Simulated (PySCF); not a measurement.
# C₃H₁₀SSi: core binding energies at several levels of theory

Aim: compute the core binding energies of C₃H₁₀SSi (`[SiH3]CCCS`) at several levels, and see how far they spread and what each costs.

The runs use PySCF 2.14.0, with density-fitted response routines of our own; the level of theory stands in each step. All values are computed, except where a source is named. Atoms count from 0, in the outputs and in this text.

## Step 1: Starting geometry

15 atoms, charge 0, multiplicity 1; geometry from: GFN2-xTB. The atoms were then displaced at random by about 0.01 Å, so the start is not that level's minimum.

Bonds of the start (Å): Si0–C1 1.88, C1–C2 1.51, C2–C3 1.56, C3–S4 1.80, Si0–H5 1.47, Si0–H6 1.45, Si0–H7 1.49, C1–H8 1.10, C1–H9 1.08, C2–H10 1.11, C2–H11 1.09, C3–H12 1.08, C3–H13 1.09, S4–H14 1.34.

## Step 2: Relaxing the molecule at PBE0-D3(BJ)/def2-SVP

The job: settings as JSON, then the geometry in Å.

```
{"job": {"xc": "PBE0", "basis": "def2-SVP", "d3": "d3bj", "grid": 1, "shake": 0.01, "kind": "geom"}, "charge": 0, "multiplicity": 1}
Si    -2.266920     0.609820     0.632500
C     -0.727210     0.364520    -0.423850
C      0.383610    -0.305290     0.349960
C      1.669770    -0.491110    -0.514040
S      2.990110    -1.347680     0.362530
H     -1.953240     1.476620     1.779400
H     -2.772720    -0.663970     1.090400
H     -3.283170     1.306270    -0.197590
H     -0.364760     1.333090    -0.784100
H     -0.963170    -0.243000    -1.285770
H      0.656860     0.304220     1.236290
H      0.078990    -1.276030     0.732460
H      1.991600     0.470440    -0.885670
H      1.399240    -1.133560    -1.355670
H      3.145690    -0.421720     1.313430
```

Command:

```sh
$ OMP_NUM_THREADS=1 python probes_run.py task.json out
```

This one command runs all jobs of the session in turn.

Output:

```text
step   0  E = -807.30896991  max force = 0.027291
step   1  E = -807.31323472  max force = 0.003703
step   2  E = -807.31338909  max force = 0.000872
step   3  E = -807.31340771  max force = 0.000338
step   4  E = -807.31341304  max force = 0.000300
optimisation converged
```

It took 46 s on 1 thread of Arm Neoverse V1, shared host; peak memory 0.49 GiB.

Relaxation path:

```tsv
step	energy from step 0 (eV)	largest force component (eV/Å)
0	0.0000	1.4034
1	-0.1161	0.1904
2	-0.1203	0.0448
3	-0.1208	0.0174
4	-0.1209	0.0154
```

Close pairs (by a distance rule), those that changed most:

```tsv
bond	before (Å)	after (Å)	change (Å)
Si0–H6	1.445	1.496	+0.051
C2–C3	1.561	1.521	-0.039
Si0–H5	1.471	1.497	+0.025
C1–H9	1.081	1.104	+0.024
C3–H12	1.080	1.102	+0.022
C1–C2	1.510	1.528	+0.017
C3–S4	1.801	1.818	+0.016
C2–H11	1.087	1.103	+0.016
```

The end geometry stands in the next job.

```tsv
at the end point	value
point group (found at 0.08 Å tolerance)	C1
rotational constants (GHz, main isotopes)	13.057, 0.876, 0.845
dipole moment (D)	1.29
```

## Step 3: X-ray photoelectron lines: SCAN, X2C

The job: settings as JSON, then the geometry in Å.

```
{"job": {"kind": "xps"}, "charge": 0, "multiplicity": 1}
Si    -2.239338     0.712279     0.681102
C     -0.688416     0.455787    -0.363328
C      0.466829    -0.200550     0.390455
C      1.699149    -0.399295    -0.478819
S      3.077394    -1.242222     0.354684
H     -1.930778     1.571517     1.866918
H     -2.758018    -0.600483     1.176057
H     -3.307659     1.378225    -0.126282
H     -0.380472     1.438973    -0.761596
H     -0.967939    -0.151940    -1.242118
H      0.741296     0.414814     1.265658
H      0.160153    -1.179086     0.796257
H      2.047933     0.557895    -0.897807
H      1.461243    -1.049374    -1.336411
H      3.292396    -0.294820     1.293327
```

Level: delta-SCF UKS SCAN, pcX-2 on the ionised atom, pcseg-1 elsewhere, spin-free X2C.

Output:

```text
ground state, core basis on atom 0 (Si), 170 functions
  cycle   1  E = -809.53482359  |g| = 4.34e-01
  cycle   2  E = -809.48748096  |g| = 5.89e-01
  cycle   3  E = -809.58798376  |g| = 7.15e-02
  cycle   4  E = -809.58934342  |g| = 3.21e-02
  cycle   5  E = -809.58964044  |g| = 8.72e-03
  cycle   6  E = -809.58965871  |g| = 2.66e-03
  cycle   7  E = -809.58966196  |g| = 7.17e-04
  cycle   8  E = -809.58966307  |g| = 1.92e-04
  E(ground) = -809.60134196 Eh
hole in Si 1s of atom 0
  cycle   1  E = -740.66749090  |g| = 4.35e+00
  cycle   2  E = -738.73664518  |g| = 2.58e+00
  cycle   3  E = -732.45694503  |g| = 2.52e+00
  cycle   4  E = -741.64145472  |g| = 3.87e-01
  cycle   5  E = -741.66609823  |g| = 3.36e-01
  cycle   6  E = -741.72394922  |g| = 7.18e-02
  cycle   7  E = -741.72683869  |g| = 2.12e-02
  cycle   8  E = -741.72707655  |g| = 8.78e-03
  cycle   9  E = -741.72711847  |g| = 3.04e-03
  cycle  10  E = -741.72712419  |g| = 4.98e-04
  E(ion) = -741.74691639 Eh   <S^2> = 0.7524   hole on atom = 1.000   binding energy = 1846.413 eV
hole in Si 2p of atom 0
  cycle   1  E = -805.32637023  |g| = 1.23e+00
  cycle   2  E = -803.60022923  |g| = 1.55e+00
  cycle   3  E = -805.31172584  |g| = 6.67e-01
  cycle   4  E = -805.62910610  |g| = 1.52e-01
  cycle   5  E = -805.64302804  |g| = 1.15e-01
  cycle   6  E = -805.65038727  |g| = 2.79e-02
  cycle   7  E = -805.65075079  |g| = 1.10e-02
  cycle   8  E = -805.65081945  |g| = 3.55e-03
  cycle   9  E = -805.65082442  |g| = 1.24e-03
  cycle  10  E = -805.65082635  |g| = 3.42e-04
  E(ion) = -805.67367281 Eh   <S^2> = 0.7523   hole on atom = 1.002   binding energy = 106.877 eV
  2p3/2 = 106.676 eV   2p1/2 = 107.299 eV
ground state, core basis on atom 1 (C), 159 functions
  cycle   1  E = -809.49676932  |g| = 6.08e-02
  cycle   2  E = -809.49679490  |g| = 2.34e-02
  cycle   3  E = -809.49688340  |g| = 1.69e-02
  cycle   4  E = -809.49695509  |g| = 3.73e-03
  cycle   5  E = -809.49695934  |g| = 4.36e-04
  E(ground) = -809.54994041 Eh
hole in C 1s of atom 1
  cycle   1  E = -798.24753727  |g| = 1.51e+00
  cycle   2  E = -796.08707631  |g| = 2.39e+00
  cycle   3  E = -798.67162716  |g| = 4.88e-01
  cycle   4  E = -798.78536986  |g| = 2.60e-01
  cycle   5  E = -798.82254258  |g| = 9.28e-02
  cycle   6  E = -798.82637868  |g| = 3.02e-02
  cycle   7  E = -798.82686334  |g| = 8.54e-03
  cycle   8  E = -798.82690727  |g| = 3.22e-03
  cycle   9  E = -798.82691405  |g| = 1.36e-03
  cycle  10  E = -798.82691728  |g| = 5.77e-04
  cycle  11  E = -798.82691714  |g| = 2.42e-04
  E(ion) = -798.87895072 Eh   <S^2> = 0.7693   hole on atom = 1.000   binding energy = 290.372 eV
ground state, core basis on atom 2 (C), 159 functions
  cycle   1  E = -809.49680234  |g| = 5.75e-02
  cycle   2  E = -809.49676163  |g| = 1.97e-02
  cycle   3  E = -809.49675540  |g| = 2.03e-02
  cycle   4  E = -809.49686166  |g| = 1.56e-03
  cycle   5  E = -809.49686217  |g| = 3.95e-04
  E(ground) = -809.54967439 Eh
hole in C 1s of atom 2
  cycle   1  E = -798.23576237  |g| = 1.51e+00
  cycle   2  E = -797.23258093  |g| = 2.02e+00
  cycle   3  E = -798.73365366  |g| = 3.88e-01
  cycle   4  E = -798.78056722  |g| = 2.16e-01
  cycle   5  E = -798.80585798  |g| = 6.50e-02
  cycle   6  E = -798.80768795  |g| = 1.31e-02
  cycle   7  E = -798.80778199  |g| = 6.33e-03
  cycle   8  E = -798.80781248  |g| = 2.06e-03
  cycle   9  E = -798.80781671  |g| = 1.22e-03
  cycle  10  E = -798.80781811  |g| = 5.27e-04
  cycle  11  E = -798.80781844  |g| = 2.10e-04
  E(ion) = -798.85998373 Eh   <S^2> = 0.7707   hole on atom = 1.000   binding energy = 290.881 eV
ground state, core basis on atom 3 (C), 159 functions
  cycle   1  E = -809.49741811  |g| = 5.85e-02
  cycle   2  E = -809.49737510  |g| = 2.30e-02
  cycle   3  E = -809.49739773  |g| = 2.07e-02
  cycle   4  E = -809.49750194  |g| = 2.62e-03
  cycle   5  E = -809.49750391  |g| = 5.78e-04
  cycle   6  E = -809.49750369  |g| = 4.87e-05
  E(ground) = -809.55009487 Eh
hole in C 1s of atom 3
  cycle   1  E = -798.21233172  |g| = 1.51e+00
  cycle   2  E = -797.13449455  |g| = 2.06e+00
  cycle   3  E = -798.70985939  |g| = 4.10e-01
  cycle   4  E = -798.77558441  |g| = 1.59e-01
  cycle   5  E = -798.78928961  |g| = 4.13e-02
  cycle   6  E = -798.79009330  |g| = 1.20e-02
  cycle   7  E = -798.79016816  |g| = 5.22e-03
  cycle   8  E = -798.79019023  |g| = 1.82e-03
  cycle   9  E = -798.79019555  |g| = 1.14e-03
  cycle  10  E = -798.79019744  |g| = 4.58e-04
  E(ion) = -798.84346380 Eh   <S^2> = 0.7756   hole on atom = 1.000   binding energy = 291.342 eV
ground state, core basis on atom 4 (S), 170 functions
  cycle   1  E = -809.64437981  |g| = 4.06e-01
  cycle   2  E = -809.64433646  |g| = 3.98e-02
  cycle   3  E = -809.64388664  |g| = 5.50e-02
  cycle   4  E = -809.64470249  |g| = 7.19e-03
  cycle   5  E = -809.64471185  |g| = 3.07e-03
  cycle   6  E = -809.64471396  |g| = 1.73e-04
  E(ground) = -809.68304789 Eh
hole in S 1s of atom 4
  cycle   1  E = -717.41145786  |g| = 5.08e+00
  cycle   2  E = -714.92997160  |g| = 2.79e+00
  cycle   3  E = -699.08294230  |g| = 4.01e+00
  cycle   4  E = -718.49663798  |g| = 4.53e-01
  cycle   5  E = -718.57412672  |g| = 2.86e-01
  cycle   6  E = -718.61129283  |g| = 1.11e-01
  cycle   7  E = -718.61761155  |g| = 2.78e-02
  cycle   8  E = -718.61807975  |g| = 5.70e-03
  cycle   9  E = -718.61809838  |g| = 1.83e-03
  cycle  10  E = -718.61809939  |g| = 8.31e-04
  cycle  11  E = -718.61809974  |g| = 1.87e-04
  E(ion) = -718.64849367 Eh   <S^2> = 0.7515   hole on atom = 1.000   binding energy = 2477.176 eV
hole in S 2p of atom 4
  cycle   1  E = -802.97181198  |g| = 1.52e+00
  cycle   2  E = -800.68479895  |g| = 1.92e+00
  cycle   3  E = -803.09901441  |g| = 6.24e-01
  cycle   4  E = -803.39193299  |g| = 1.37e-01
  cycle   5  E = -803.39643672  |g| = 1.29e-01
  cycle   6  E = -803.40518303  |g| = 2.47e-02
  cycle   7  E = -803.40549690  |g| = 6.04e-03
  cycle   8  E = -803.40551318  |g| = 4.05e-03
  cycle   9  E = -803.40552227  |g| = 1.01e-03
  cycle  10  E = -803.40552209  |g| = 4.61e-04
  E(ion) = -803.45136367 Eh   <S^2> = 0.7529   hole on atom = 1.001   binding energy = 169.573 eV
  2p3/2 = 169.369 eV   2p1/2 = 170.628 eV
```

It took 59 s on 1 thread of Arm Neoverse V1, shared host; peak memory 0.67 GiB.

The holes in one table. −ε is the ground-state orbital energy:

```tsv
hole	stands for	environment	ΔSCF (eV; 2p as the shell's mean)	−ε (eV)	⟨S²⟩
Si1s on Si0	Si0	silicon bonded to C, 3 H	1846.41	1793.3	0.752
Si2p on Si0	Si0	silicon bonded to C, 3 H	106.88	96.1	0.752
C1s on C1	C1	sp3 CH2 bonded to Si	290.37	273.8	0.769
C1s on C2	C2	sp3 CH2	290.88	274.1	0.771
C1s on C3	C3	sp3 CH2 bonded to S	291.34	274.7	0.776
S1s on S4	S4	thiol sulfur	2477.18	2414.8	0.752
S2p on S4	S4	thiol sulfur	169.79	157.9	0.753
```

With the spin-orbit splitting: Si0 2p3/2 106.68, 2p1/2 107.30 eV; S4 2p3/2 169.37, 2p1/2 170.63 eV. The table gives each 2p level as the mean over the whole 2p shell (two parts 2p3/2, one part 2p1/2), which differs a little from the single hole in the log.

## Step 4: Core-electron binding energies: B3LYP, X2C

Settings changed since step 3:

```diff
@@ -1,2 +1,2 @@
-{"job": {"kind": "xps"}, "charge": 0, "multiplicity": 1}
+{"job": {"kind": "xps", "xc": "B3LYP"}, "charge": 0, "multiplicity": 1}
 Si    -2.239338     0.712279     0.681102
```

With the program's defaults for keys left out, this is: delta-SCF UKS B3LYP, pcX-2 on the ionised atom, pcseg-1 elsewhere, spin-free X2C.

Output:

```text
ground state, core basis on atom 0 (Si), 170 functions
  cycle   1  E = -809.63164274  |g| = 3.33e-01
  cycle   2  E = -809.62140117  |g| = 3.92e-01
  cycle   3  E = -809.66387636  |g| = 4.85e-02
  cycle   4  E = -809.66446994  |g| = 1.91e-02
  cycle   5  E = -809.66458085  |g| = 4.82e-03
  cycle   6  E = -809.66458511  |g| = 1.51e-03
  cycle   7  E = -809.66458723  |g| = 2.66e-04
  E(ground) = -809.66467019 Eh
hole in Si 1s of atom 0
  cycle   1  E = -740.78158681  |g| = 4.39e+00
  cycle   2  E = -739.44170083  |g| = 2.35e+00
  cycle   3  E = -733.94655054  |g| = 2.31e+00
  cycle   4  E = -741.77492728  |g| = 3.98e-01
  cycle   5  E = -741.81750124  |g| = 2.78e-01
  cycle   6  E = -741.85802465  |g| = 4.52e-02
  cycle   7  E = -741.85909136  |g| = 9.79e-03
  cycle   8  E = -741.85915162  |g| = 3.81e-03
  cycle   9  E = -741.85915839  |g| = 1.60e-03
  cycle  10  E = -741.85915997  |g| = 3.97e-04
  E(ion) = -741.85924367 Eh   <S^2> = 0.7518   hole on atom = 1.000   binding energy = 1845.080 eV
hole in Si 2p of atom 0
  cycle   1  E = -805.41004639  |g| = 1.22e+00
  cycle   2  E = -803.92267999  |g| = 1.46e+00
  cycle   3  E = -805.47848155  |g| = 5.82e-01
  cycle   4  E = -805.71917127  |g| = 1.40e-01
  cycle   5  E = -805.73317366  |g| = 9.20e-02
  cycle   6  E = -805.73770751  |g| = 2.01e-02
  cycle   7  E = -805.73791051  |g| = 6.30e-03
  cycle   8  E = -805.73793471  |g| = 1.76e-03
  cycle   9  E = -805.73793547  |g| = 6.88e-04
  cycle  10  E = -805.73793438  |g| = 1.69e-04
  E(ion) = -805.73800306 Eh   <S^2> = 0.7524   hole on atom = 1.002   binding energy = 106.850 eV
  2p3/2 = 106.653 eV   2p1/2 = 107.272 eV
ground state, core basis on atom 1 (C), 159 functions
  cycle   1  E = -809.59841467  |g| = 4.41e-02
  cycle   2  E = -809.59840237  |g| = 2.04e-02
  cycle   3  E = -809.59846247  |g| = 1.51e-02
  cycle   4  E = -809.59852143  |g| = 2.15e-03
  cycle   5  E = -809.59852257  |g| = 1.73e-04
  E(ground) = -809.59828832 Eh
hole in C 1s of atom 1
  cycle   1  E = -798.35542372  |g| = 1.52e+00
  cycle   2  E = -797.50970204  |g| = 1.93e+00
  cycle   3  E = -798.88028947  |g| = 3.04e-01
  cycle   4  E = -798.91853878  |g| = 1.17e-01
  cycle   5  E = -798.92607007  |g| = 3.66e-02
  cycle   6  E = -798.92670373  |g| = 8.53e-03
  cycle   7  E = -798.92674259  |g| = 2.53e-03
  cycle   8  E = -798.92674721  |g| = 1.17e-03
  cycle   9  E = -798.92674862  |g| = 4.56e-04
  E(ion) = -798.92646658 Eh   <S^2> = 0.7601   hole on atom = 1.000   binding energy = 290.395 eV
ground state, core basis on atom 2 (C), 159 functions
  cycle   1  E = -809.59848436  |g| = 4.31e-02
  cycle   2  E = -809.59845675  |g| = 1.94e-02
  cycle   3  E = -809.59849213  |g| = 1.50e-02
  cycle   4  E = -809.59854350  |g| = 1.43e-03
  cycle   5  E = -809.59854238  |g| = 2.25e-04
  E(ground) = -809.59820986 Eh
hole in C 1s of atom 2
  cycle   1  E = -798.34264033  |g| = 1.52e+00
  cycle   2  E = -797.62250577  |g| = 1.88e+00
  cycle   3  E = -798.86528270  |g| = 2.99e-01
  cycle   4  E = -798.89869352  |g| = 1.19e-01
  cycle   5  E = -798.90601746  |g| = 3.76e-02
  cycle   6  E = -798.90669309  |g| = 6.32e-03
  cycle   7  E = -798.90671871  |g| = 1.79e-03
  cycle   8  E = -798.90672227  |g| = 7.21e-04
  cycle   9  E = -798.90672397  |g| = 2.94e-04
  E(ion) = -798.90633620 Eh   <S^2> = 0.7604   hole on atom = 1.000   binding energy = 290.941 eV
ground state, core basis on atom 3 (C), 159 functions
  cycle   1  E = -809.59873867  |g| = 4.31e-02
  cycle   2  E = -809.59868783  |g| = 2.14e-02
  cycle   3  E = -809.59872880  |g| = 1.70e-02
  cycle   4  E = -809.59879962  |g| = 1.36e-03
  cycle   5  E = -809.59880100  |g| = 2.34e-04
  E(ground) = -809.59849673 Eh
hole in C 1s of atom 3
  cycle   1  E = -798.32105322  |g| = 1.52e+00
  cycle   2  E = -797.48450606  |g| = 1.95e+00
  cycle   3  E = -798.84174774  |g| = 3.25e-01
  cycle   4  E = -798.88507566  |g| = 1.03e-01
  cycle   5  E = -798.89069622  |g| = 2.47e-02
  cycle   6  E = -798.89099060  |g| = 6.40e-03
  cycle   7  E = -798.89101561  |g| = 1.76e-03
  cycle   8  E = -798.89101982  |g| = 8.47e-04
  cycle   9  E = -798.89102041  |g| = 4.17e-04
  E(ion) = -798.89065622 Eh   <S^2> = 0.7624   hole on atom = 1.000   binding energy = 291.375 eV
ground state, core basis on atom 4 (S), 170 functions
  cycle   1  E = -809.73385184  |g| = 2.25e-01
  cycle   2  E = -809.73397189  |g| = 4.21e-02
  cycle   3  E = -809.73398852  |g| = 2.76e-02
  cycle   4  E = -809.73411132  |g| = 8.19e-03
  cycle   5  E = -809.73412879  |g| = 1.24e-03
  cycle   6  E = -809.73412849  |g| = 1.12e-04
  E(ground) = -809.73400046 Eh
hole in S 1s of atom 4
  cycle   1  E = -717.58038391  |g| = 5.14e+00
  cycle   2  E = -715.94161611  |g| = 2.57e+00
  cycle   3  E = -702.84576571  |g| = 2.85e+00
  cycle   4  E = -718.64270595  |g| = 4.15e-01
  cycle   5  E = -718.71301735  |g| = 3.33e-01
  cycle   6  E = -718.77231574  |g| = 6.94e-02
  cycle   7  E = -718.77482303  |g| = 2.11e-02
  cycle   8  E = -718.77506638  |g| = 6.94e-03
  cycle   9  E = -718.77508965  |g| = 2.05e-03
  cycle  10  E = -718.77509289  |g| = 6.96e-04
  cycle  11  E = -718.77509248  |g| = 1.35e-04
  E(ion) = -718.77501560 Eh   <S^2> = 0.7515   hole on atom = 1.000   binding energy = 2475.120 eV
hole in S 2p of atom 4
  cycle   1  E = -803.08799315  |g| = 1.52e+00
  cycle   2  E = -801.88939852  |g| = 1.68e+00
  cycle   3  E = -803.35916825  |g| = 4.38e-01
  cycle   4  E = -803.50242943  |g| = 1.12e-01
  cycle   5  E = -803.50588855  |g| = 8.86e-02
  cycle   6  E = -803.50992699  |g| = 1.05e-02
  cycle   7  E = -803.50998997  |g| = 2.46e-03
  cycle   8  E = -803.50999370  |g| = 1.18e-03
  cycle   9  E = -803.50999372  |g| = 4.20e-04
  E(ion) = -803.50993241 Eh   <S^2> = 0.7517   hole on atom = 1.001   binding energy = 169.366 eV
  2p3/2 = 169.092 eV   2p1/2 = 170.326 eV
```

Run time: 71 s. Hardware: 1 thread of Arm Neoverse V1, shared host; peak memory 0.84 GiB.

Binding energies by hole, beside the orbital energy of the ground state; the difference holds orbital relaxation and, for a density functional, its self-interaction error:

```tsv
hole	stands for	environment	ΔSCF (eV; 2p as the shell's mean)	−ε (eV)	⟨S²⟩
Si1s on Si0	Si0	silicon bonded to C, 3 H	1845.08	1802.8	0.752
Si2p on Si0	Si0	silicon bonded to C, 3 H	106.86	98.7	0.752
C1s on C1	C1	sp3 CH2 bonded to Si	290.40	277.0	0.760
C1s on C2	C2	sp3 CH2	290.94	277.4	0.760
C1s on C3	C3	sp3 CH2 bonded to S	291.38	278.0	0.762
S1s on S4	S4	thiol sulfur	2475.12	2425.0	0.752
S2p on S4	S4	thiol sulfur	169.50	160.2	0.752
```

With the spin-orbit splitting: Si0 2p3/2 106.65, 2p1/2 107.27 eV; S4 2p3/2 169.09, 2p1/2 170.33 eV. The table gives each 2p level as the mean over the whole 2p shell (two parts 2p3/2, one part 2p1/2), which differs a little from the single hole in the log.

(Continued in part 2 of 4.)
